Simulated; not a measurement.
# Zr5Pt3: the cost of one run

Computed with an electronic-structure code (DFT PBE, scalar-relativistic, plane waves, PAW, unless a step's input says otherwise).

## Step 1: The structure to begin with

It takes space group Cmcm (No. 63, orthorhombic). Conventional cell: a = 14.335 Å, b = 8.293 Å, c = 5.437 Å, α = 90.00°, β = 90.00°, γ = 90.00°. Zr (site symmetry 2) has 2 Zr at 2.72 Å and 6 Pt at 2.89 Å as nearest neighbours. Around Zr (site symmetry m2m) lie 5 Pt at 2.85 to 3.00 Å. Zr (site symmetry m) is surrounded by 5 Pt at 2.85 to 2.99 Å. Pt (site symmetry m2m) has 9 Zr at 2.85 to 3.00 Å and 2 Pt at 3.25 Å as nearest neighbours. Pt (site symmetry m) has 9 Zr at 2.85 to 2.99 Å and 2 Pt at 3.24 Å as nearest neighbours.

Structure file:

```
CELL_PARAMETERS angstrom
7.16769 -4.14659 0.00000
7.16769 4.14659 0.00000
0.00000 0.00000 5.43719
ATOMIC_POSITIONS crystal
Zr 0.66663 0.66663 0.00000
Zr 0.33337 0.33337 0.00000
Zr 0.33337 0.33337 0.50000
Zr 0.66663 0.66663 0.50000
Zr 0.24516 0.75484 0.75000
Zr 0.99986 0.24533 0.75000
Zr 0.75467 0.00014 0.75000
Zr 0.75484 0.24516 0.25000
Zr 0.00014 0.75467 0.25000
Zr 0.24533 0.99986 0.25000
Pt 0.60719 0.39281 0.75000
Pt 0.00023 0.60680 0.75000
Pt 0.39320 0.99977 0.75000
Pt 0.39281 0.60719 0.25000
Pt 0.99977 0.39320 0.25000
Pt 0.60680 0.00023 0.25000
```

(A quick probe on a coarse mesh, which set the mesh and smearing, is not shown.)

## Step 3: Full relaxation

Contents of input.yaml:

```yaml
crystal:
  lattice:
    - [7.1676936716, -4.1465857272, 0.0]
    - [7.1676936716, 4.1465857272, 0.0]
    - [0.0, 0.0, 5.43719]
  atoms:
    - { symbol: Zr, position: [0.6666305, 0.6666305, 0.0] }
    - { symbol: Zr, position: [0.3333695, 0.3333695, 0.0] }
    - { symbol: Zr, position: [0.3333695, 0.3333695, 0.5] }
    - { symbol: Zr, position: [0.6666305, 0.6666305, 0.5] }
    - { symbol: Zr, position: [0.245161, 0.754839, 0.75] }
    - { symbol: Zr, position: [0.999862, 0.24533, 0.75] }
    - { symbol: Zr, position: [0.75467, 0.000138, 0.75] }
    - { symbol: Zr, position: [0.754839, 0.245161, 0.25] }
    - { symbol: Zr, position: [0.000138, 0.75467, 0.25] }
    - { symbol: Zr, position: [0.24533, 0.999862, 0.25] }
    - { symbol: Pt, position: [0.607193, 0.392807, 0.75] }
    - { symbol: Pt, position: [0.000231, 0.606803, 0.75] }
    - { symbol: Pt, position: [0.393197, 0.999769, 0.75] }
    - { symbol: Pt, position: [0.392807, 0.607193, 0.25] }
    - { symbol: Pt, position: [0.999769, 0.393197, 0.25] }
    - { symbol: Pt, position: [0.606803, 0.000231, 0.25] }
basis:
  ecutwfc: 420
kpoints:
  mp_grid: { grid: [6, 6, 8] }
hamiltonian:
  xc: pbe
scf:
  occupations: { method: gaussian, width: 0.1 }
output:
  forces: true
  stress: true
  eigenvalues: true
relax:
  adjacent_minimum: "off"
  f_tol: 0.01
  max_steps: 80
  cell: { stress_tol: 0.05 }
```

On the command line:

```console
$ dft run input.yaml --threads 4 --pin off --max-ram 8192MiB --backend cpu --events-out ev --progress --plain --runs-dir out
```

Q: Estimate wall time and peak memory on 4 threads of Arm Neoverse V1, shared host.

About 4.7 min, with a peak of 2.5 GiB.
